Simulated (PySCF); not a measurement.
# C4H8F2O: a tour of settings, part 2 of 2

PySCF 2.14.0. Atoms count from 0.

## 4. Shielding tensors: KT2/6-311+G(2d,p)

The job: settings as JSON, then the geometry in Å.

```
{"job": {"kind": "nmr", "xc": "KT2", "basis": "6-311+G(2d,p)", "pop": true, "scf": {"damp": 0.3}}, "charge": 0, "multiplicity": 1}
C      2.026306    -0.276408     0.126241
O      0.735726    -0.862305     0.197356
C     -0.315209    -0.122858    -0.305665
C     -1.575634    -0.970317    -0.222988
F     -0.057006     0.149626    -1.652632
C     -0.475090     1.237913     0.403395
F     -1.734298     1.740090     0.232217
H      2.719513    -1.076954     0.373938
H      2.236999     0.089259    -0.881142
H      2.138260     0.538903     0.846754
H     -2.399039    -0.446221    -0.699023
H     -1.810915    -1.160361     0.819181
H     -1.396055    -1.913205    -0.731208
H     -0.319733     1.105817     1.478979
H      0.221762     1.975008    -0.007317
```

With the program's defaults for keys left out, this is: GIAO KT2/6-311+G(2d,p) NMR shielding, non-relativistic, gas phase.

The program printed:

```text
damping 0.30 in the first 6 cycles
final grid: 122224 points
cycle   1  E = -438.5016940449  dE =  7.045e-01  |g| = 1.065e+00  |ddm| = 3.083e+00
cycle   2  E = -438.5111037195  dE = -9.410e-03  |g| = 1.048e+00  |ddm| = 1.633e+00
cycle   3  E = -438.5055055169  dE =  5.598e-03  |g| = 1.076e+00  |ddm| = 1.568e+00
cycle   4  E = -438.4633445387  dE =  4.216e-02  |g| = 1.176e+00  |ddm| = 1.680e+00
cycle   5  E = -438.4422429968  dE =  2.110e-02  |g| = 1.241e+00  |ddm| = 1.781e+00
cycle   6  E = -437.4882645844  dE =  9.540e-01  |g| = 2.642e+00  |ddm| = 3.532e+00
cycle   7  E = -435.6358064162  dE =  1.852e+00  |g| = 4.346e+00  |ddm| = 4.808e+00
cycle   8  E = -438.6720213432  dE = -3.036e+00  |g| = 3.116e-01  |ddm| = 2.405e+00
cycle   9  E = -438.6834517026  dE = -1.143e-02  |g| = 2.033e-01  |ddm| = 4.171e-01
cycle  10  E = -438.6904916622  dE = -7.040e-03  |g| = 4.531e-02  |ddm| = 1.645e-01
cycle  11  E = -438.6908052669  dE = -3.136e-04  |g| = 1.928e-02  |ddm| = 4.799e-02
cycle  12  E = -438.6908785216  dE = -7.325e-05  |g| = 3.647e-03  |ddm| = 1.537e-02
cycle  13  E = -438.6908805423  dE = -2.021e-06  |g| = 1.501e-03  |ddm| = 3.817e-03
cycle  14  E = -438.6908808919  dE = -3.495e-07  |g| = 3.039e-04  |ddm| = 1.153e-03
cycle  15  E = -438.6908809063  dE = -1.446e-08  |g| = 1.302e-04  |ddm| = 4.438e-04
cycle  16  E = -438.6908809099  dE = -3.577e-09  |g| = 2.930e-05  |ddm| = 1.464e-04
cycle  17  E = -438.6908809101  dE = -2.033e-10  |g| = 5.162e-06  |ddm| = 3.581e-05
converged SCF energy = -438.6908809101

GIAO shielding tensors (ppm)
atom      isotropic    diamagn.    paramagn.     s11        s22        s33       span
  0 C      140.473     248.613    -108.140    111.918    118.812    190.688     78.770
  1 O      236.415     389.114    -152.699    163.153    248.702    297.391    134.238
  2 C       72.535     251.176    -178.641     57.032     69.289     91.285     34.252
  3 C      169.375     252.068     -82.694    154.588    161.831    191.705     37.117
  4 F      299.527     478.828    -179.301    228.349    306.383    363.848    135.498
  5 C      102.216     250.993    -148.777     77.664     90.116    138.868     61.204
  6 F      419.870     466.296     -46.427    381.937    414.248    463.424     81.487
  7 H       28.507      29.605      -1.098     24.610     26.539     34.373      9.763
  8 H       27.811      29.494      -1.683     23.913     26.170     33.351      9.438
  9 H       28.553      30.001      -1.448     23.921     27.010     34.727     10.806
 10 H       30.080      29.871       0.209     26.229     29.313     34.698      8.469
 11 H       30.804      30.754       0.051     27.533     28.501     36.380      8.847
 12 H       30.614      29.965       0.649     27.578     29.068     35.195      7.616
 13 H       27.116      31.017      -3.901     22.882     28.362     30.104      7.223
 14 H       26.703      30.818      -4.114     22.211     27.695     30.203      7.992
```

It took 90 s on 1 thread of Arm Neoverse N1, shared host; peak memory 0.71 GiB.

In short: δ C2 118.4, C5 88.8, C0 50.5, C3 21.6, H14 5.28, H13 4.87 ppm.

## 5. Nuclear shieldings: wB97X/pcSseg-1 in dichloromethane

The job, as its differences from that of step 4:

```diff
@@ -1,2 +1,2 @@
-{"job": {"kind": "nmr", "xc": "KT2", "basis": "6-311+G(2d,p)", "pop": true, "scf": {"damp": 0.3}}, "charge": 0, "multiplicity": 1}
+{"job": {"kind": "nmr", "xc": "wB97X", "basis": "pcSseg-1", "solvent": "dichloromethane", "pop": false, "scf": {"conv": 1e-08}}, "charge": 0, "multiplicity": 1}
 C      2.026306    -0.276408     0.126241
```

Level: GIAO wB97X/pcSseg-1 NMR shielding, non-relativistic, IEF-PCM dichloromethane.

The program printed:

```text
final grid: 122224 points
cycle   1  E = -431.8586334545  dE =  1.003e+00  |g| = 9.187e-01  |ddm| = 3.100e+00
cycle   2  E = -431.8598150637  dE = -1.182e-03  |g| = 9.984e-01  |ddm| = 1.002e+00
cycle   3  E = -432.0080755445  dE = -1.483e-01  |g| = 4.839e-02  |ddm| = 5.101e-01
cycle   4  E = -432.0085372467  dE = -4.617e-04  |g| = 2.136e-02  |ddm| = 4.643e-02
cycle   5  E = -432.0086243124  dE = -8.707e-05  |g| = 7.294e-03  |ddm| = 2.101e-02
cycle   6  E = -432.0086334743  dE = -9.162e-06  |g| = 2.201e-03  |ddm| = 5.717e-03
cycle   7  E = -432.0086344386  dE = -9.642e-07  |g| = 4.896e-04  |ddm| = 2.096e-03
cycle   8  E = -432.0086345231  dE = -8.456e-08  |g| = 1.038e-04  |ddm| = 9.595e-04
cycle   9  E = -432.0086345264  dE = -3.334e-09  |g| = 4.641e-05  |ddm| = 1.852e-04
converged SCF energy = -432.0086345264

GIAO shielding tensors (ppm)
atom      isotropic    diamagn.    paramagn.     s11        s22        s33       span
  0 C      137.086     245.201    -108.116    108.928    115.100    187.229     78.302
  1 O      263.144     400.073    -136.929    189.694    276.933    322.804    133.110
  2 C       70.134     243.690    -173.556     54.885     64.185     91.333     36.448
  3 C      165.062     247.955     -82.893    149.553    156.857    188.776     39.223
  4 F      329.072     478.746    -149.674    260.212    342.524    384.480    124.268
  5 C       97.742     245.569    -147.827     73.445     84.474    135.305     61.860
  6 F      448.202     471.739     -23.537    411.198    440.315    493.093     81.895
  7 H       28.017      28.554      -0.536     23.673     25.813     34.566     10.893
  8 H       27.817      29.899      -2.082     23.474     26.346     33.631     10.158
  9 H       28.347      29.968      -1.621     23.634     26.785     34.622     10.988
 10 H       29.849      29.369       0.481     25.640     28.742     35.166      9.526
 11 H       30.362      29.797       0.565     26.909     27.701     36.476      9.567
 12 H       30.123      29.450       0.673     26.536     28.286     35.548      9.013
 13 H       26.919      30.343      -3.425     22.378     28.494     29.883      7.505
 14 H       26.411      29.876      -3.465     21.941     27.698     29.594      7.652
```

Wall time 36 s (1 thread of Arm Neoverse N1, shared host); peak memory 0.95 GiB.

In short: δ C2 120.2, C5 92.6, C0 53.3, C3 25.3, H14 5.38, H13 4.87 ppm.

## 6. Shielding tensors: BHandHLYP/def2-SVPD

The job, as its differences from that of step 5:

```diff
@@ -1,2 +1,2 @@
-{"job": {"kind": "nmr", "xc": "wB97X", "basis": "pcSseg-1", "solvent": "dichloromethane", "pop": false, "scf": {"conv": 1e-08}}, "charge": 0, "multiplicity": 1}
+{"job": {"kind": "nmr", "xc": "BHandHLYP", "basis": "def2-SVPD", "pop": true}, "charge": 0, "multiplicity": 1}
 C      2.026306    -0.276408     0.126241
```

Level: GIAO BHandHLYP/def2-SVPD NMR shielding, non-relativistic, gas phase.

The program printed:

```text
coarse grid: 12568 points
cycle   1  E = -431.4574477960  dE =  8.406e-01  |g| = 8.043e-01  |ddm| = 5.239e+00
cycle   2  E = -431.4450210054  dE =  1.243e-02  |g| = 8.953e-01  |ddm| = 2.401e+00
cycle   3  E = -431.5791074454  dE = -1.341e-01  |g| = 5.244e-02  |ddm| = 1.229e+00
cycle   4  E = -431.5795894495  dE = -4.820e-04  |g| = 2.152e-02  |ddm| = 1.142e-01
cycle   5  E = -431.5796894441  dE = -9.999e-05  |g| = 5.136e-03  |ddm| = 3.894e-02
cycle   6  E = -431.5796950649  dE = -5.621e-06  |g| = 1.232e-03  |ddm| = 8.534e-03
final grid: 122224 points
cycle   7  E = -431.6288449082  dE = -2.685e-05  |g| = 3.968e-03  |ddm| = 7.667e-02
cycle   8  E = -431.6288447972  dE =  1.109e-07  |g| = 4.281e-03  |ddm| = 1.122e-02
cycle   9  E = -431.6288479219  dE = -3.125e-06  |g| = 3.466e-04  |ddm| = 4.136e-03
cycle  10  E = -431.6288479424  dE = -2.053e-08  |g| = 1.389e-04  |ddm| = 6.703e-04
cycle  11  E = -431.6288479468  dE = -4.355e-09  |g| = 3.197e-05  |ddm| = 2.743e-04
cycle  12  E = -431.6288479470  dE = -1.869e-10  |g| = 1.097e-05  |ddm| = 6.293e-05
converged SCF energy = -431.6288479470

GIAO shielding tensors (ppm)
atom      isotropic    diamagn.    paramagn.     s11        s22        s33       span
  0 C      146.765     238.006     -91.241    121.587    125.946    192.762     71.175
  1 O      273.993     384.619    -110.627    204.251    289.038    328.689    124.438
  2 C       83.740     256.244    -172.504     68.245     79.200    103.776     35.531
  3 C      173.087     262.206     -89.119    160.741    166.070    192.451     31.710
  4 F      341.718     476.535    -134.816    278.783    350.418    395.954    117.172
  5 C      111.487     239.391    -127.904     86.984    100.399    147.077     60.093
  6 F      448.080     468.343     -20.264    406.681    445.262    492.296     85.615
  7 H       28.513      31.210      -2.696     24.329     26.412     34.800     10.471
  8 H       28.067      29.254      -1.187     23.893     26.709     33.599      9.706
  9 H       28.896      28.759       0.136     24.327     27.453     34.907     10.580
 10 H       30.130      25.885       4.245     26.019     29.148     35.223      9.205
 11 H       30.795      29.958       0.837     27.375     28.382     36.628      9.253
 12 H       30.445      27.632       2.813     26.914     28.797     35.625      8.712
 13 H       27.542      31.836      -4.295     23.138     29.178     30.308      7.170
 14 H       27.105      30.221      -3.116     22.686     28.504     30.125      7.439
```

It took 43 s on 1 thread of Arm Neoverse N1, shared host; peak memory 0.83 GiB.

This run: δ C2 110.3, C5 82.6, C0 47.3, C3 21.0, H14 4.98, H13 4.54 ppm.

## 7. Run by run: NMR shifts

Shifts (ppm) of some atoms, chosen among heavy atoms and hydrogens apart, means over like atoms, with basis size and wall time:

| run | C2 | C5 | C0 | C3 | H14 | H13 | H7 | functions | time |
| --- | --- | --- | --- | --- | --- | --- | --- | --- | --- |
| HCTH407/pcSseg-1 in water | 122.4 | 93.5 | 53.5 | 23.7 | 5.51 | 5.11 | 3.80 | 159 | 24 s |
| KT2/6-311+G(2d,p) | 118.4 | 88.8 | 50.5 | 21.6 | 5.28 | 4.87 | 3.69 | 237 | 90 s |
| wB97X/pcSseg-1 in dichloromethane | 120.2 | 92.6 | 53.3 | 25.3 | 5.38 | 4.87 | 3.73 | 159 | 36 s |
| BHandHLYP/def2-SVPD | 110.3 | 82.6 | 47.3 | 21.0 | 4.98 | 4.54 | 3.59 | 213 | 43 s |

## 8. What came out

This closing draws on all 2 parts.

| quantity | value |
| --- | --- |
| largest coupling of the table (BP86/6-31G*) | 1J(C,F) C2–F4, -288.9 Hz |
| 13C shifts against TMS (HCTH407/pcSseg-1, water) | 122.4, 93.5, 53.5, 23.7 ppm |
| 1H shifts against TMS (HCTH407/pcSseg-1, water, means over atoms taken as alike) | 5.51, 5.11, 3.80, 1.62 ppm |
| shieldings of O, F (HCTH407/pcSseg-1, water) | O1 240.5, F4 315.1, F6 429.0 ppm |
| range of the shift of C2 | 110.3 to 122.4 ppm |

What this shows: Single values in the summary come from the first sound run of each kind (BP86/6-31G*; HCTH407/pcSseg-1), which need not be the best level. In the run at BP86/6-31G*, the largest coupling of the table is C2–F4, -288.9 Hz, of which the Fermi-contact term gives -305.0 Hz. Couplings across rotatable bonds belong to this one conformer; where others are populated, the observed values are averages. Density functionals describe couplings to fluorine poorly, F–F couplings above all, so those rows are rough. Among the atoms with a shift in every run: In ppm, C2 moves most: its shift spreads over 12.1 ppm, from 110.3 (BHandHLYP/def2-SVPD) to 122.4 (HCTH407/pcSseg-1 in water). Each shift counts from a reference computed in the same medium, and that reference moves with the solvent too, so shifts and shieldings show the solvent's effect differently. Couplings from bases without tight functions are rough.
